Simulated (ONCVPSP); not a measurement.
# Niobium: generating and testing an ONCV potential

Task: generate the file, and judge it by its errors in other configurations, its logarithmic derivatives, its ghosts and its cutoff.

Method: ONCVPSP 4.0.1, PBE, scalar-relativistic.

## Step 1: Starting point

The settings as typed:

```json
{
 "element": "niobium (Nb, Z = 41)",
 "type": "optimised norm-conserving Vanderbilt (ONCV)",
 "frozen core": "[Ar] 3d10",
 "valence charge": "13",
 "reference configuration": "4s2 4p6 4d3.5 (charge +1.5)",
 "partial waves": "4s: rc 1.30 bohr, ncon 3, nbas 7, qcut 6 1/bohr, 1 projector; 4p: rc 1.40 bohr, ncon 4, nbas 8, qcut 5.3 1/bohr, 2 projectors, debl 1.7 Ha; 4d: rc 2.15 bohr, ncon 3, nbas 8, qcut 7.7 1/bohr, 1 projector; f scattering state at 0.18 Ha: rc 2.30 bohr, ncon 4, nbas 8, qcut 4.3 1/bohr, 2 projectors, debl 1.5 Ha",
 "local potential": "polynomial inside 1.25 bohr (lpopt 5, dvloc0 0 Ha)",
 "core correction": "polynomial model core, fcfact 0.2"
}
```

The nodes and maxima of the atom's own shells, from an earlier all-electron run, set the scale for the radii.

All-electron outer shells of the reference configuration (PBE, scalar-relativistic, ld1.x):

```json
{"shell": "4s", "level (eV)": "-70.06", "outermost node (bohr)": "0.53", "outermost maximum (bohr)": "1.04"}
{"shell": "4p", "level (eV)": "-46.15", "outermost node (bohr)": "0.54", "outermost maximum (bohr)": "1.12"}
{"shell": "4d", "level (eV)": "-13.96", "outermost node (bohr)": "0.55", "outermost maximum (bohr)": "1.47"}
{"shell": "5s", "level (eV)": "-13.01", "outermost node (bohr)": "1.39", "outermost maximum (bohr)": "2.82"}
{"shell": "5p", "level (eV)": "-8.82", "outermost node (bohr)": "1.59", "outermost maximum (bohr)": "3.44"}
```

## Step 2: Generation

File Nb.dat:

```
# ATOM AND REFERENCE CONFIGURATION
# atsym  z   nc   nv     iexc    psfile
  Nb 41.00    6    3        4      upf
#
#   n    l    f
    1    0    2.00
    2    0    2.00
    2    1    6.00
    3    0    2.00
    3    1    6.00
    3    2   10.00
    4    0    2.00
    4    1    6.00
    4    2    3.50
#
# PSEUDOPOTENTIAL AND OPTIMIZATION
# lmax
    3
#
#   l,   rc,      ep,       ncon, nbas, qcut
    0    1.30    0.00    3    7    6.00
    1    1.40    0.00    4    8    5.30
    2    2.15    0.00    3    8    7.70
    3    2.30    0.18    4    8    4.30
#
# LOCAL POTENTIAL
# lloc, lpopt,  rc(5),   dvloc0
    4    5    1.25    0.00
#
# VANDERBILT-KLEINMAN-BYLANDER PROJECTORs
# l, nproj, debl
    0    1    1.10
    1    2    1.70
    2    1    1.70
    3    2    1.50
#
# MODEL CORE CHARGE
# icmod, fcfact, rcfact
    1    0.20    0.00
#
# LOG DERIVATIVE ANALYSIS
# epsh1, epsh2, depsh
   -4.00    5.00    0.02
#
# OUTPUT GRID
# rlmax, drl
    6.00    0.01
#
# TEST CONFIGURATIONS
# ncnf
    4
# nvcnf
#   n    l    f
    4
    4    0    2.00
    4    1    6.00
    4    2    4.00
    5    0    1.00
#
    3
    4    0    2.00
    4    1    6.00
    4    2    4.00
#
    3
    4    0    2.00
    4    1    6.00
    4    2    3.00
#
    4
    4    0    2.00
    4    1    5.00
    4    2    4.00
    5    0    1.00
#
```

The run is started by

```
$ oncvpsp.x < Nb.dat > Nb.out
```

What the program wrote to Nb.out (without the consistency checks and plot data):

```text
ONCVPSP  (Optimized Norm-Conservinng Vanderbilt PSeudopotential)
scalar-relativistic version 4.0.1

#   n    l    f        energy (Ha)
    1    0    2.00    -6.9163460E+02
    2    0    2.00    -9.7111608E+01
    2    1    6.00    -8.6756850E+01
    3    0    2.00    -1.6561260E+01
    3    1    6.00    -1.3176211E+01
    3    2   10.00    -7.6434453E+00
    4    0    2.00    -2.5747167E+00
    4    1    6.00    -1.6959139E+00
    4    2    3.50    -5.1294515E-01

Reference configufation results
  iterations    19
  all-electron total energy (Ha)   -3.81915522D+03

Begin loop to  construct optimized pseudo wave functions
and semi-local pseudopoentials for all angular momenta

Calculating optimized projector #   1

 for l=   0

    Fraction of norm inside rc  0.679675
    Optimizing pswf for qcut=   6.00 a_B^-1,  ecut=  17.99 Ha
    Residual kinetic energy error=  2.12D-03 Ha

    Energy error per electron        Cutoff
         Ha          eV             Ha
         0.01000     0.27211       14.59
         0.00100     0.02721       28.64
         0.00010     0.00272       87.91

   Wellstate for l =  1  n =  5
     eigenvalue =   0.0041
     asymptotic potential =   0.5041
     half-point radius =  2.7417

Calculating optimized projector #   1

 for l=   1

    Fraction of norm inside rc  0.634039
    Optimizing pswf for qcut=   5.31 a_B^-1,  ecut=  14.12 Ha
    Residual kinetic energy error=  3.82D-03 Ha

    Energy error per electron        Cutoff
         Ha          eV             Ha
         0.01000     0.27211        8.27
         0.00100     0.02721       53.87
         0.00010     0.00272      101.39
         0.00001     0.00027      129.11

Calculating optimized projector #   2

 for l=   1

    Fraction of norm inside rc  0.081279
    Optimizing pswf for qcut=   5.31 a_B^-1,  ecut=  14.12 Ha
    Residual kinetic energy error=  1.20D-03 Ha

    Energy error per electron        Cutoff
         Ha          eV             Ha
         0.01000     0.27211        7.24
         0.00100     0.02721       15.38
         0.00010     0.00272       40.34
         0.00001     0.00027      119.29

Calculating optimized projector #   1

 for l=   2

    Fraction of norm inside rc  0.664955
    Optimizing pswf for qcut=   7.70 a_B^-1,  ecut=  29.68 Ha
    Residual kinetic energy error=  4.87D-09 Ha

    Energy error per electron        Cutoff
         Ha          eV             Ha
         0.01000     0.27211       12.27
         0.00100     0.02721       16.41
         0.00010     0.00272       19.96
         0.00001     0.00027       22.89

   Wellstate for l =  3  n =  4
     eigenvalue =   0.1800
     asymptotic potential =   0.6800
     half-point radius =  4.7511

   Wellstate for l =  3  n =  6
     eigenvalue =   1.6800
     asymptotic potential =   2.1800
     half-point radius =  4.7064

Calculating optimized projector #   1

 for l=   3

    Fraction of norm inside rc  0.143974
    Optimizing pswf for qcut=   4.31 a_B^-1,  ecut=   9.27 Ha
    Residual kinetic energy error=  1.67D-03 Ha

    Energy error per electron        Cutoff
         Ha          eV             Ha
         0.01000     0.27211        6.48
         0.00100     0.02721       10.29
         0.00010     0.00272       43.79
         0.00001     0.00027       52.17

Calculating optimized projector #   2

 for l=   3

    Fraction of norm inside rc  0.192296
    Optimizing pswf for qcut=   4.31 a_B^-1,  ecut=   9.27 Ha
    Residual kinetic energy error=  6.86D-02 Ha

    Energy error per electron        Cutoff
         Ha          eV             Ha
         0.01000     0.27211       12.72
         0.00100     0.02721       34.97
         0.00010     0.00272       59.43
         0.00001     0.00027       66.15

Construct Vanderbilt / Kleinmman-Bylander projectors

B matrix Hermiticity error, ll=   1
   1   2    1.8081E-04

  Orthonormal projector coefficients  8.0326E+00  2.6748E+00

B matrix Hermiticity error, ll=   3
   1   2   -3.0258E-05

  Orthonormal projector coefficients -5.0161E+00 -4.3005E+00

Model core correction analysis
  based on d2Exc/dn_idn_j

d2excae - all-electron derivatives

   -3.399314D-02   -2.991094D-02   -1.550592D-02
   -2.993582D-02   -2.807514D-02   -1.684701D-02
   -1.569786D-02   -1.712021D-02   -1.444078D-02

d2excps - pseudofunction derivatives with no core correction

   -3.890609D-02   -3.332799D-02   -1.661942D-02
   -3.335338D-02   -3.031700D-02   -1.760714D-02
   -1.681181D-02   -1.788061D-02   -1.480914D-02

rms 2nd derivative error    2.500919E-03

Polynomial model core charge

d2excps - pseudofunction derivatives with core correction

   -3.260695D-02   -2.915418D-02   -1.586889D-02
   -2.917908D-02   -2.756517D-02   -1.715609D-02
   -1.606090D-02   -1.742926D-02   -1.480622D-02

rms 2nd derivative error    6.595522E-04

Pseudoatom total energy  -56.518517

Diagnostic tests using Vanderbilt-Kleinman-Bylander pseudopotentials
  1 or more projectors used as specified by nproj input data

   l    rcore       rmatch      e in        delta e   norm test  slope test

   0   1.3058005   1.3454474  -2.5747167   0.0001160   0.9999913   1.0001132

   1   1.4029836   1.4455812  -1.6959139  -0.0000140   1.0001110   1.0001378
   1   1.4029836   1.4455812   0.0040861   0.0000003   1.0002997   1.0002997

   2   2.1582771   2.2238071  -0.5129452  -0.0000020   0.9999996   1.0000006

   3   2.3050746   2.3750617   0.1800000   0.0000079   1.0000311   1.0000311
   3   2.3050746   2.3750617   1.6800000   0.0000007   1.0002095   1.0002095

 Testing for bound ghosts
   n   l    E NL Schr. Eq   E Basis Diag.   E Cutoff

   1   0       -2.574601       -2.574428     74.15

   2   1       -1.695928       -1.695428    153.56

   3   2       -0.512947       -0.512151     55.40

   4   3       -0.085949        0.039443     72.61

 Testing for highly-localized positive-energy ghosts
       l    <radius>/rc     E Basis Diag.   E Cutoff

       0        0.983823        0.883715     74.15  WARNING - GHOST(+)

Test configuration 0

   n   l     f        eae           eps        diff
   1   0  2.0000 -691.63460360
   2   0  2.0000  -97.11160812
   2   1  6.0000  -86.75684990
   3   0  2.0000  -16.56126030
   3   1  6.0000  -13.17621068
   3   2 10.0000   -7.64344527
   4   0  2.0000   -2.57471674   -2.57460076    1.16D-04
   4   1  6.0000   -1.69591393   -1.69592791   -1.40D-05
   4   2  3.5000   -0.51294515   -0.51294711   -1.96D-06

    Total energies and differences
      AE_ref= -3.81915522D+03  AE_tst= -3.81915522D+03  dif=  0.00D+00
      PS_ref= -5.65185168D+01  PS_tst= -5.65185168D+01  dif= -1.42D-14
      PSP excitation error=  1.42D-14

Test configuration 1

   n   l     f        eae           eps        diff
   1   0  2.0000 -691.20290143
   2   0  2.0000  -96.68177154
   2   1  6.0000  -86.32691751
   3   0  2.0000  -16.13122659
   3   1  6.0000  -12.74619995
   3   2 10.0000   -7.21355889
   4   0  2.0000   -2.14593718   -2.13645574    9.48D-03
   4   1  6.0000   -1.26862757   -1.26031224    8.32D-03
   4   2  4.0000   -0.11173118   -0.10638055    5.35D-03
   5   0  1.0000   -0.14633998   -0.15453524   -8.20D-03

    Total energies and differences
      AE_ref= -3.81915522D+03  AE_tst= -3.81961209D+03  dif= -4.57D-01
      PS_ref= -5.65185168D+01  PS_tst= -5.69869951D+01  dif= -4.68D-01
      PSP excitation error=  1.16D-02

Test configuration 2

   n   l     f        eae           eps        diff
   1   0  2.0000 -691.43928562
   2   0  2.0000  -96.91438472
   2   1  6.0000  -86.55977926
   3   0  2.0000  -16.36471742
   3   1  6.0000  -12.97966768
   3   2 10.0000   -7.44673710
   4   0  2.0000   -2.38164956   -2.38180343   -1.54D-04
   4   1  6.0000   -1.50567377   -1.50583498   -1.61D-04
   4   2  4.0000   -0.34208150   -0.34208671   -5.21D-06

    Total energies and differences
      AE_ref= -3.81915522D+03  AE_tst= -3.81936817D+03  dif= -2.13D-01
      PS_ref= -5.65185168D+01  PS_tst= -5.67314581D+01  dif= -2.13D-01
      PSP excitation error= -6.29D-06

Test configuration 3

   n   l     f        eae           eps        diff
   1   0  2.0000 -691.85416461
   2   0  2.0000  -97.33380226
   2   1  6.0000  -86.97885088
   3   0  2.0000  -16.78199945
   3   1  6.0000  -13.39694346
   3   2 10.0000   -7.86443472
   4   0  2.0000   -2.78903468   -2.78850649    5.28D-04
   4   1  6.0000   -1.90630911   -1.90608257    2.27D-04
   4   2  3.0000   -0.70189529   -0.70184159    5.37D-05

    Total energies and differences
      AE_ref= -3.81915522D+03  AE_tst= -3.81885220D+03  dif=  3.03D-01
      PS_ref= -5.65185168D+01  PS_tst= -5.62155103D+01  dif=  3.03D-01
      PSP excitation error=  1.58D-05

Test configuration 4

   n   l     f        eae           eps        diff
   1   0  2.0000 -691.70160394
   2   0  2.0000  -97.15621013
   2   1  6.0000  -86.80389753
   3   0  2.0000  -16.59877858
   3   1  6.0000  -13.21366654
   3   2 10.0000   -7.67990180
   4   0  2.0000   -2.56272622   -2.54671279    1.60D-02
   4   1  5.0000   -1.67247808   -1.65786237    1.46D-02
   4   2  4.0000   -0.45683587   -0.44560191    1.12D-02
   5   0  1.0000   -0.39587079   -0.41276222   -1.69D-02

    Total energies and differences
      AE_ref= -3.81915522D+03  AE_tst= -3.81815132D+03  dif=  1.00D+00
      PS_ref= -5.65185168D+01  PS_tst= -5.55368450D+01  dif=  9.82D-01
      PSP excitation error=  2.22D-02
```

It took 3.4 s on 1 thread of Intel Xeon 6975P-C, shared host.

All-electron and pseudo partial waves u(r) = r·R(r), from the program's wave files:

| r (bohr) | 4s AE | 4s PS | 4d AE | 4d PS |
| --- | --- | --- | --- | --- |
| 0.115 | 0.3612 | 0.0735 | -0.1483 | 0.0025 |
| 0.230 | -0.2881 | 0.1616 | -0.3262 | 0.0188 |
| 0.345 | -0.5741 | 0.2764 | -0.3072 | 0.0593 |
| 0.460 | -0.2894 | 0.4215 | -0.1568 | 0.1276 |
| 0.575 | 0.1834 | 0.5864 | 0.0392 | 0.2206 |
| 0.690 | 0.6031 | 0.7496 | 0.2304 | 0.3292 |
| 0.805 | 0.8878 | 0.8892 | 0.3946 | 0.4413 |
| 0.920 | 1.0372 | 0.9899 | 0.5251 | 0.5451 |
| 1.035 | 1.0782 | 1.0409 | 0.6214 | 0.6313 |
| 1.150 | 1.0442 | 1.0324 | 0.6870 | 0.6947 |
| 1.265 | 0.9648 | 0.9645 | 0.7269 | 0.7347 |
| 1.380 | 0.8624 | 0.8624 | 0.7463 | 0.7537 |
| 1.495 | 0.7525 | 0.7525 | 0.7499 | 0.7558 |
| 1.610 | 0.6447 | 0.6448 | 0.7417 | 0.7456 |
| 1.725 | 0.5448 | 0.5448 | 0.7249 | 0.7269 |
| 1.840 | 0.4553 | 0.4553 | 0.7019 | 0.7027 |
| 1.955 | 0.3771 | 0.3772 | 0.6748 | 0.6750 |
| 2.070 | 0.3102 | 0.3102 | 0.6449 | 0.6450 |
| 2.185 | 0.2536 | 0.2536 | 0.6135 | 0.6135 |
| 2.300 | 0.2063 | 0.2064 | 0.5812 | 0.5812 |
| 2.415 | 0.1672 | 0.1672 | 0.5489 | 0.5489 |
| 2.530 | 0.1350 | 0.1350 | 0.5168 | 0.5168 |
| 2.645 | 0.1086 | 0.1086 | 0.4854 | 0.4854 |
| 2.760 | 0.0872 | 0.0872 | 0.4549 | 0.4549 |
| 2.875 | 0.0698 | 0.0698 | 0.4254 | 0.4254 |
| 2.990 | 0.0558 | 0.0558 | 0.3972 | 0.3972 |

Densities times 4π (e/bohr³); a dash where the program caps the true core:

| r (bohr) | pseudo valence | true core | model core |
| --- | --- | --- | --- |
| 0.115 | 1.125 | – | 73.97 |
| 0.345 | 3.481 | – | 63.1 |
| 0.575 | 6.983 | 70.13 | 33.21 |
| 0.805 | 8.923 | 8.449 | 7.992 |
| 1.035 | 8.337 | 0.9657 | 0.9657 |
| 1.265 | 5.802 | 0.1143 | 0.1143 |
| 1.495 | 3.232 | 0.0142 | 0.0142 |
| 1.725 | 1.696 | 0.001844 | 0.001844 |
| 1.955 | 0.8895 | 0.0002488 | 0.0002488 |
| 2.185 | 0.4786 | 3.45e-05 | 3.45e-05 |
| 2.415 | 0.2668 | 4.928e-06 | 4.928e-06 |
| 2.645 | 0.1542 | 7.005e-07 | 7.005e-07 |
| 2.875 | 0.09192 | 1e-07 | 1e-07 |

## Step 3: Transferability, from the output's test configurations

Energies count from the reference configuration 4s2 4p6 4d3.5; the error is all-electron less pseudo.

| valence configuration | charge | ΔE all-electron (eV) | error AE − PS (meV) |
| --- | --- | --- | --- |
| 4s2 4p6 4d4 5s1 | 0 | -12.432 | +316 |
| 4s2 4p6 4d4 | +1 | -5.795 | -0.2 |
| 4s2 4p6 4d3 | +2 | 8.246 | +0.4 |
| 4s2 4p5 4d4 5s1 | +1 | 27.317 | +604 |

## Step 4: Does it scatter like the atom?

Taken from the files of the generation run. The phase is arctan(r·R′/R) of the radial function R, unwrapped, with energies in Ha. A pole is an energy at which the radial function vanishes at the test radius. The pseudo phase is shifted by a multiple of π to meet the all-electron one at the reference energy. Levels narrower than the energy grid can be missing from the poles. The last column is the largest difference on the grid between −0.5 and +0.5 Ha.

| channel | radius (bohr) | reference (Ha) | poles AE | poles PS | window around the reference with phases within 0.05 rad (Ha) | largest difference near zero (rad) |
| --- | --- | --- | --- | --- | --- | --- |
| s | 1.32 | -2.57 | 0.17 | -0.35, 2.59 | below -0.2 | 0.128 |
| p | 1.42 | -1.70 | 0.68 | 0.68 | the whole range | 0.000 |
| d | 2.18 | -0.51 | 0.11, 4.74 | 0.11, 4.64 | the whole range | 0.000 |
| f | 2.33 | 0.18 | 1.51 | 1.51, 3.82 | below 2.4 | 0.001 |

Phases (rad) along the scan:

| E (Ha) | s AE | s PS | d AE | d PS |
| --- | --- | --- | --- | --- |
| -3.98 | -0.109 | -0.140 | 1.358 | 1.358 |
| -3.50 | -0.614 | -0.627 | 1.336 | 1.336 |
| -3.02 | -0.962 | -0.964 | 1.307 | 1.307 |
| -2.54 | -1.171 | -1.171 | 1.265 | 1.265 |
| -2.06 | -1.302 | -1.304 | 1.195 | 1.195 |
| -1.58 | -1.391 | -1.398 | 1.053 | 1.053 |
| -1.10 | -1.456 | -1.470 | 0.590 | 0.590 |
| -0.62 | -1.506 | -1.534 | -0.899 | -0.899 |
| -0.14 | -1.547 | -1.603 | -1.456 | -1.456 |
| 0.34 | -1.583 | -1.711 | -1.651 | -1.651 |
| 0.82 | -1.615 | -2.198 | -1.814 | -1.815 |
| 1.30 | -1.646 | -4.385 | -2.100 | -2.106 |
| 1.78 | -1.677 | -4.606 | -3.072 | -3.106 |
| 2.26 | -1.708 | -4.680 | -4.141 | -4.158 |
| 2.74 | -1.743 | -4.725 | -4.434 | -4.442 |
| 3.22 | -1.782 | -4.760 | -4.553 | -4.559 |
| 3.70 | -1.829 | -4.792 | -4.621 | -4.627 |
| 4.18 | -1.888 | -4.823 | -4.668 | -4.674 |
| 4.66 | -1.967 | -4.856 | -4.707 | -4.714 |

## Step 5: Convergence and ghost test

From the same output: the cutoffs (Ha) at which the residual kinetic energy of the hardest occupied pseudo-wave falls to 1 and 0.1 mHa per electron are 54 Ha and 101 Ha.

The program's own ghost test: no bound ghost flagged; GHOST(+) flagged for s at 24.0 eV.

Cutoff (Ha) at which the first wave of each channel reaches a given error (Ha per electron):

| error | s | p | d | f |
| --- | --- | --- | --- | --- |
| 1.0e-02 | 14.6 | 8.3 | 12.3 | 6.5 |
| 3.2e-03 | 17.1 | 15.9 | 14.4 | 8.4 |
| 1.0e-03 | 28.6 | 53.9 | 16.4 | 10.3 |
| 3.2e-04 | 73.0 | 91.7 | 18.3 | 25.9 |
| 1.0e-04 | 87.9 | 101.4 | 20.0 | 43.8 |
| 3.2e-05 | 123.0 | 108.7 | 21.6 | 48.4 |

## Step 6: Summary of results

| quantity | value |
| --- | --- |
| cutoffs for 1 and 0.1 mHa per electron, occupied waves | 54 Ha and 101 Ha |
| bound ghosts | none found |
| GHOST(+) flags | s at 24 eV |
| largest test error (AE − PS) | +604 meV, for 4s2 4p5 4d4 5s1 |
| largest phase difference near zero energy, channels read | 0.128 rad |
| rms error of d²Exc/dn², without and with the model core | 2.50 and 0.66 mHa |

In words: By total energies transferability is poor: the largest error is 604 meV on 27.3 eV, for 4s2 4p5 4d4 5s1. It counts as hard, with 54 Ha needed at the looser tolerance. At the looser tolerance the 4p wave is the slowest; 4s needs 29 Ha. It is free of bound ghosts as far as tested. Of the channels read, s scatters worst near zero energy, by up to 0.13 rad. The program also flags highly localised states, GHOST(+) (s).
